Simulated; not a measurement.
**CdH3NO: rigid scan of one bond length, by script**

How does the energy of CdH3NO change as one bond is stretched? The task is a rigid scan of one bond length, for CdH3NO.

Computed with an electronic-structure code through its Python package. Level of theory: CAM-B3LYP/def2-SVP.

## Step 1: The system

Bond lengths: N1–Cd2 2.048 Å, Cd2–O3 1.622 Å, N1–H4 1.102 Å, N1–H5 1.026 Å, O3–H6 0.990 Å. Angles: N1–Cd2–O3 129.7°, Cd2–N1–H4 85.6°, Cd2–N1–H5 78.2°, H4–N1–H5 108.2°, Cd2–O3–H6 102.1°.

No structure file is read: the coordinates are typed or built in the script.

## Step 2: Script

Input file scan.py:

```python
from dataclasses import dataclass

import dft as az
import numpy as np


@dataclass(frozen=True)
class Settings:
    basis_set: str = "def2-SVP"
    xc: str = "cam_b3lyp"


opts = Settings()

geometry_ang = [
    ("N", (-1.0357, 0.159, -1.0948)),
    ("Cd", (0.479, -0.913, -0.2289)),
    ("O", (1.4399, -0.5247, 1.0183)),
    ("H", (-0.3715, 1.0306, -0.9791)),
    ("H", (-1.4344, -0.064, -0.1763)),
    ("H", (0.9646, 0.2481, 1.4147)),
]
system = az.Crystal.molecule()
for symbol, xyz in geometry_ang:
    system = system.atom(symbol, xyz)

symbols = [site.symbol for site in system.cartesian_sites]
start = np.array([site.position_ang for site in system.cartesian_sites])
axis = (start[3] - start[0]) / np.linalg.norm(start[3] - start[0])
moving = [3]
lengths, energies = [0.97, 1.014, 1.058, 1.102, 1.146, 1.19, 1.234, 1.3], []
for length in lengths:
    xyz = start.copy()
    xyz[moving] += (length - np.linalg.norm(start[3] - start[0])) * axis
    point = az.Crystal.molecule()
    for symbol, place in zip(symbols, xyz):
        point = point.atom(symbol, place.tolist())
    model = point.calculation().basis(gaussian=opts.basis_set).functional(opts.xc)
    rep = model.run(threads=1).report
    energies.append(rep["free_energy_ev"])
    print(f"r = {length:6.3f} A  E = {energies[-1]:.5f} eV  <S^2> = {abs(rep['mean_field']['state']['spin_squared']):.3f}")

fit = np.polynomial.Polynomial.fit(lengths, np.array(energies) - min(energies), 4).convert()
roots = [r.real for r in fit.deriv().roots() if abs(r.imag) < 1e-9 and fit.deriv(2)(r.real) > 0]
r_e = min(roots, key=lambda r: abs(r - lengths[int(np.argmin(energies))]))
print(f"minimum of the fit at {r_e:.4f} A, force constant {fit.deriv(2)(r_e):.2f} eV/A^2")
```

## Step 3: The calls as engine input

The package turns the script's settings into the engine's input (first run):

```yaml
crystal:
  periodic: [false, false, false]
  atoms:
    - { symbol: "N", position_ang: [-1.0357, 0.159, -1.0948] }
    - { symbol: Cd, position_ang: [0.479, -0.913, -0.2289] }
    - { symbol: O, position_ang: [1.4399, -0.5247, 1.0183] }
    - { symbol: H, position_ang: [-0.45101858761149194, 0.9262513083978073, -0.9929517021780331] }
    - { symbol: H, position_ang: [-1.4344, -0.064, -0.1763] }
    - { symbol: H, position_ang: [0.9646, 0.2481, 1.4147] }
basis:
  gaussian:
    orbitals: def2-SVP
hamiltonian:
  xc: cam_b3lyp
```

## Step 4: Running it

On the command line:

```
python scan.py
```

The log of the run:

```text
r =  0.970 A  E = -8140.34535 eV  <S^2> = 0.000
r =  1.014 A  E = -8140.41668 eV  <S^2> = 0.000
r =  1.058 A  E = -8140.40049 eV  <S^2> = 0.000
r =  1.102 A  E = -8140.31874 eV  <S^2> = 0.000
r =  1.146 A  E = -8140.18845 eV  <S^2> = 0.000
r =  1.190 A  E = -8140.02280 eV  <S^2> = 0.000
r =  1.234 A  E = -8139.83200 eV  <S^2> = 0.000
r =  1.300 A  E = -8139.51542 eV  <S^2> = 0.000
minimum of the fit at 1.0267 A, force constant 41.36 eV/A^2
```

It took 18 s on 1 thread of Arm Neoverse V1, shared host; peak memory 0.22 GiB.

## Step 5: Inputs of later runs

The engine's inputs for some of the other runs:

Run 4, against run 1:

```diff
@@ -7 +7 @@
-    - { symbol: H, position_ang: [-0.45101858761149194, 0.9262513083978073, -0.9929517021780331] }
+    - { symbol: H, position_ang: [-0.37145369437924125, 1.0306607647983337, -0.9790919338146314] }
```

Run 6, against run 1:

```diff
@@ -7 +7 @@
-    - { symbol: H, position_ang: [-0.45101858761149194, 0.9262513083978073, -0.9929517021780331] }
+    - { symbol: H, position_ang: [-0.3184104322244076, 1.1002670690653513, -0.9698520882390304] }
```

Run 8, against run 1:

```diff
@@ -7 +7 @@
-    - { symbol: H, position_ang: [-0.45101858761149194, 0.9262513083978073, -0.9929517021780331] }
+    - { symbol: H, position_ang: [-0.2521063545308654, 1.1872749493991233, -0.9583022812695289] }
```

## Step 6: Run by run

From the records of these 8 runs:

```
run  distance (Å)  energy from run 2 (eV)  SCF cycles  CPU time (s)
  1          0.97                  0.0713          17           2.1
  2          1.01                  0.0000          17           2.1
  3          1.06                  0.0162          17           2.1
  4          1.10                  0.0979          17           2.1
  5          1.15                  0.2282          17           2.1
  6          1.19                  0.3939          17           2.1
  7          1.23                  0.5847          17           2.1
  8          1.30                  0.9013          19           2.2
```

## Step 7: Summary of results

| quantity | value |
| --- | --- |
| bond length at the fit's minimum | 1.0267 Å |
| runs compared | 8 |
| range of energy | 0.901 eV |
| lowest point, distance (Å) | 1.01 |

The curve has its lowest point inside the range, at 1.01. The ends stand 0.0713 and 0.901 eV above it. The distance scanned is the script's pair 0, 3. Caveats:
- The rest of the molecule is held rigid at a force-field or estimated start geometry, and the basis set is modest; single-reference methods fail as a bond breaks.
- def2 sets replace the cores of elements past krypton by effective core potentials.
- The orbitals are restricted, so S² is zero by construction.
